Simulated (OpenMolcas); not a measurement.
# Eu²⁺ with 4 ligands (fluoride): CASSCF levels and susceptibility

Aim: the ligand-field states of Eu²⁺ in this surrounding, its lowest levels with spin-orbit coupling and its magnetic susceptibility.

Program: OpenMolcas 26.06. Level of theory: state-averaged CASSCF, spin-orbit coupling by RASSI with atomic mean-field integrals. These are calculated values, not measurements, unless marked.

### Step 1. Starting point

- Species: Eu²⁺ (europium, Z = 63, 61 electrons)
- Basis: ANO-RCC-VDZP [7s6p4d2f1g], 124 functions with the ligands
- Scalar Hamiltonian: DKH2, point nucleus
- Inactive shells: 1s 2s 2p 3s 3p 3d 4s 4p 4d 5s 5p of the metal, and all ligand shells
- Active space: 7 electrons in 7 orbitals (4f)
- Some configurations of this space: 4f⁷
- Orbitals: optimised for the highest spin of each parity, averaged over all roots

Outer shells as boxes (Hund's rule):

4f7
```
4f [↑ ][↑ ][↑ ][↑ ][↑ ][↑ ][↑ ]
```

Eu²⁺ is taken with 4 ligands (fluoride) in tetrahedron coordination (Td) at 2.5 Å. A charge of +0.5 e stands 2.6 Å behind each ligand. Ligand basis ANO-RCC-VDZP. The distances are assumed, not relaxed.

```xyz
5

Eu    0.0000    0.0000    0.0000
F     1.4434    1.4434    1.4434
F     1.4434   -1.4434   -1.4434
F    -1.4434    1.4434   -1.4434
F    -1.4434   -1.4434    1.4434
```

Each step is its own input file, run in one work folder so that later steps find the files of earlier ones. Labels, J, g values, rates, χT and fits are worked out afterwards by a script from the matrices that RASSI stores.

### Step 2. Basis and integrals

a.inp reads:

```
&GATEWAY
Coord
5

Eu 0.0 0.0 0.0
F 1.443376 1.443376 1.443376
F 1.443376 -1.443376 -1.443376
F -1.443376 1.443376 -1.443376
F -1.443376 -1.443376 1.443376
Basis=Eu.ANO-RCC-VDZP,F.ANO-RCC-VDZP
Group=NoSym
NoMove
AngMom=0.0 0.0 0.0
AMFI
RICD
XField
4 Angstrom 0
2.944487 2.944487 2.944487 0.500000
2.944487 -2.944487 -2.944487 0.500000
-2.944487 2.944487 -2.944487 0.500000
-2.944487 -2.944487 2.944487 0.500000
&SEWARD
```

Started as:

```sh
$ OMP_NUM_THREADS=1 MOLCAS_MEM=2457 MOLCAS_PROJECT=a pymolcas a.inp > a.log
```

Log:

```text
Basis set label: EU.ANO-RCC...7S6P4D2F1G.

      Electronic valence basis set:
      ------------------
      Associated Effective Charge  63.000000 au
      Associated Actual Charge     63.000000 au
      Nuclear Model: Point charge

      Shell  nPrim  nBasis  Cartesian Spherical Contaminant
         s      25       7        X
         p      22       6        X
         d      15       4                 X
         f      11       2                 X
         g       4       1                 X
                  Relativistic Douglas-Kroll-Hess integrals:
                    - DKH order of Hamiltonian: 2
                    - DKH order of Properties : 0
                  Atomic mean-field integrals
```

### Step 3. Reference wave functions, octets, 1 root

a.inp reads:

```
&RASSCF
FileOrb=start.orb
Symmetry=1
Spin=8
nActEl=7 0 0
Inactive=47
Ras2=7
CIRoot=1 1 1
SDav=1
CIMx=300
Iter=150 100
PrWF=0.3
OrbListing=Nothing
MaxOrb=0
LevShft=1.0
>>> COPY $Project.JobIph JOB001
```

start.orb holds start orbitals that the driver prepared beforehand, or those of the step before.

Log, cut to the lines that bear on the results:

```text
[...]
      Number of active orbitals                  7
[...]
      Spin quantum number                      3.5
[...]
      Active orbitals                            7
[...]
      Number of CSFs                             1
      Number of root(s) required                 1
[...]
      Convergence after 16 iterations
[...]
      Natural orbitals and occupation numbers for root  1
      sym 1:   1.000000   1.000000   1.000000   1.000000   1.000000   1.000000   1.000000
::    RASSCF root number  1 Total energy: -11233.87824309
```

### Step 4. Reference wave functions, sextets, 48 roots

a.inp reads:

```
&RASSCF
FileOrb=start.orb
Symmetry=1
Spin=6
nActEl=7 0 0
Inactive=47
Ras2=7
CIRoot=48 48 1
SDav=48
CIMx=300
Iter=150 100
PrWF=0.3
OrbListing=Nothing
MaxOrb=0
CIOnly
LevShft=1.0
>>> COPY $Project.JobIph JOB002
```

Started as:

```sh
$ OMP_NUM_THREADS=1 MOLCAS_MEM=2457 MOLCAS_PROJECT=a pymolcas a.inp > a.log
```

Log, cut to the lines that bear on the results:

```text
[...]
      Number of active orbitals                  7
[...]
      Spin quantum number                      2.5
[...]
      Active orbitals                            7
[...]
      Number of CSFs                            48
      Number of root(s) required                48
[...]
      Natural orbitals and occupation numbers for root  1
      sym 1:   0.997075   0.988732   1.002962   0.997039   1.011256   1.002938   0.999997
      Natural orbitals and occupation numbers for root  2
      sym 1:   0.997101   0.987292   1.001971   0.999880   0.998515   1.012301   1.002941
      Natural orbitals and occupation numbers for root  3
      sym 1:   0.999882   0.987317   1.012283   0.997087   1.002948   1.001980   0.998503
::    RASSCF root number  1 Total energy: -11233.70918164
::    RASSCF root number  2 Total energy: -11233.70918164
::    RASSCF root number  3 Total energy: -11233.70918164
[...]
::    RASSCF root number 27 Total energy: -11233.60449755
::    RASSCF root number 28 Total energy: -11233.60449755
::    RASSCF root number 29 Total energy: -11233.60439466
::    RASSCF root number 30 Total energy: -11233.60439466
```

CIOnly: the orbitals of an earlier block are kept, and only the CI is solved.

### Step 5. RASSI: spin-orbit coupling between the states

a.inp reads:

```
&RASSI
NrOfJobIphs=2 1 21
1
1 2 3 4 5 6 7 8 9 10 11 12 13 14 15 16 17 18 19 20 21
IphNames
JOB001
JOB002
EJob
SpinOrbit
DIPRint=1.0
SOCoupling=1000.0
Subsets=2
Property=9
'ANGMOM' 1 'ANGMOM' 2 'ANGMOM' 3 'MLTPL  1' 1 'MLTPL  1' 2 'MLTPL  1' 3
'AMFI' 1 'AMFI' 2 'AMFI' 3
SOProperty=3
'ANGMOM' 1 'ANGMOM' 2 'ANGMOM' 3
```

Log, cut to the lines that bear on the results:

```text
SPIN-FREE ENERGIES:
  (Shifted by EMIN (a.u.) =     -11233.8782430872)
 SF State       Relative EMIN(au)   Rel lowest level(eV)    D:o, cm**(-1)
     1             0.0000000000        0.0000000000              0.0000
     2             0.1690615761        4.6003998469          37104.7271
     3             0.1690615761        4.6003998469          37104.7271
     4             0.1690615761        4.6003998469          37104.7271
     5             0.1807820086        4.9193290631          39677.0647
     6             0.1807820086        4.9193290631          39677.0647
     7             0.1807865947        4.9194538551          39678.0712
     8             0.1807865947        4.9194538551          39678.0712
     9             0.1807865947        4.9194538551          39678.0712
    10             0.1808759312        4.9218848262          39697.6783
[...]
Eigenvalues of complex Hamiltonian:
   -----------------------------------
  (Shifted by EMIN (a.u.) =     -11233.8782430872)
 SO State       Relative EMIN(au)   Rel lowest level(eV)    D:o, cm**(-1)
     1            -0.0028720443        0.0000000000              0.0000
     2            -0.0028720443        0.0000000000              0.0000
     3            -0.0028720427        0.0000000433              0.0003
     4            -0.0028720427        0.0000000433              0.0003
     5            -0.0028720427        0.0000000433              0.0003
     6            -0.0028720427        0.0000000433              0.0003
     7            -0.0028720418        0.0000000694              0.0006
     8            -0.0028720418        0.0000000694              0.0006
     9             0.1654629480        4.5806284934          36945.2604
    10             0.1654629480        4.5806284937          36945.2604
    11             0.1654629480        4.5806284937          36945.2604
[...]
```

These steps took 70 s in all on 1 thread of Arm Neoverse V2, shared host.

States without spin-orbit coupling:

```
state  degeneracy  E (cm-1)
  8A2           1         0
  6T2           3     37105
   6E           2     39677
  6T1           3     39678
  6A1           1     39698
  6T1           3     39700
  6T2           3     39705
  6A2           1     39709
   6E           2     44545
  6T1           3     44556
```

With spin-orbit coupling:

```json
{"E (cm-1)": "0.0", "Degeneracy": "8", "Label": "", "2S+1": "8", "g": ""}
{"E (cm-1)": "36945", "Degeneracy": "4", "Label": "Γ8", "2S+1": "6", "g": ""}
{"E (cm-1)": "36948", "Degeneracy": "2", "Label": "Γ6", "2S+1": "6", "g": "3.11 3.11 3.11"}
{"E (cm-1)": "37328", "Degeneracy": "4", "Label": "Γ8", "2S+1": "6", "g": ""}
{"E (cm-1)": "37487", "Degeneracy": "2", "Label": "Γ6", "2S+1": "6", "g": "5.12 5.12 5.12"}
{"E (cm-1)": "37487", "Degeneracy": "6", "Label": "", "2S+1": "6", "g": ""}
{"E (cm-1)": "40303", "Degeneracy": "2", "Label": "Γ7", "2S+1": "6", "g": "1.82 1.82 1.82"}
{"E (cm-1)": "40303", "Degeneracy": "4", "Label": "Γ8", "2S+1": "6", "g": ""}
{"E (cm-1)": "40304", "Degeneracy": "2", "Label": "Γ6", "2S+1": "6", "g": "3.69 3.69 3.69"}
{"E (cm-1)": "40305", "Degeneracy": "4", "Label": "Γ8", "2S+1": "6", "g": ""}
{"E (cm-1)": "40307", "Degeneracy": "4", "Label": "Γ8", "2S+1": "6", "g": ""}
{"E (cm-1)": "40307", "Degeneracy": "4", "Label": "Γ8", "2S+1": "6", "g": ""}
{"E (cm-1)": "40310", "Degeneracy": "2", "Label": "Γ7", "2S+1": "6", "g": "7.38 7.38 7.38"}
{"E (cm-1)": "40311", "Degeneracy": "4", "Label": "Γ8", "2S+1": "6", "g": ""}
{"E (cm-1)": "40313", "Degeneracy": "4", "Label": "Γ8", "2S+1": "6", "g": ""}
{"E (cm-1)": "40322", "Degeneracy": "4", "Label": "Γ8", "2S+1": "6", "g": ""}
{"E (cm-1)": "40324", "Degeneracy": "2", "Label": "Γ7", "2S+1": "6", "g": "0.97 0.97 0.97"}
{"E (cm-1)": "40324", "Degeneracy": "4", "Label": "Γ8", "2S+1": "6", "g": ""}
{"E (cm-1)": "40332", "Degeneracy": "2", "Label": "Γ6", "2S+1": "6", "g": "5.33 5.33 5.33"}
{"E (cm-1)": "40332", "Degeneracy": "2", "Label": "Γ7", "2S+1": "6", "g": "6.64 6.64 6.64"}
{"E (cm-1)": "40332", "Degeneracy": "4", "Label": "Γ8", "2S+1": "6", "g": ""}
{"E (cm-1)": "40333", "Degeneracy": "4", "Label": "Γ8", "2S+1": "6", "g": ""}
{"E (cm-1)": "40334", "Degeneracy": "2", "Label": "Γ7", "2S+1": "6", "g": "1.45 1.45 1.45"}
{"E (cm-1)": "40335", "Degeneracy": "2", "Label": "Γ6", "2S+1": "6", "g": "6.80 6.80 6.80"}
```

Principal g values are given for doublets only; a zero marks a field direction without first-order Zeeman splitting.

Powder χT (cm³ K/mol): 7.86 at 2 K, 7.86 at 5 K, 7.86 at 10 K, 7.86 at 20 K, 7.86 at 50 K, 7.86 at 100 K, 7.86 at 150 K, 7.86 at 200 K, 7.86 at 250 K, 7.86 at 300 K.

The orbitals of the open shell are 100 to 100 % metal; the Mulliken charge of the metal is +1.76 e.

### Step 6. Summary of results

| quantity | value |
| --- | --- |
| method | CASSCF |
| spin-free ground state | 8A2, 1-fold in its orbital part |
| lowest level | 8-fold |
| next level | 36945.3 cm⁻¹ |
| χT at 300 K | 7.86 cm³ K/mol |
| effective moment at 300 K | 7.93 μB |

**Reading.** The spin-free ground state (8A2) is 1-fold and keeps the highest spin of the shell. The sextets rest on orbitals optimised for another spin in at least one step, which raises them against the optimised states. Not all states of the active space went into the spin-orbit step. Terms of lower spin are left out of the spin-orbit mixing, so the small splitting that they give the half-filled shell's ground term is missing or unsound. High states of lower spin are left out of the spin-orbit mixing, and CASSCF puts spin-flip levels too high.
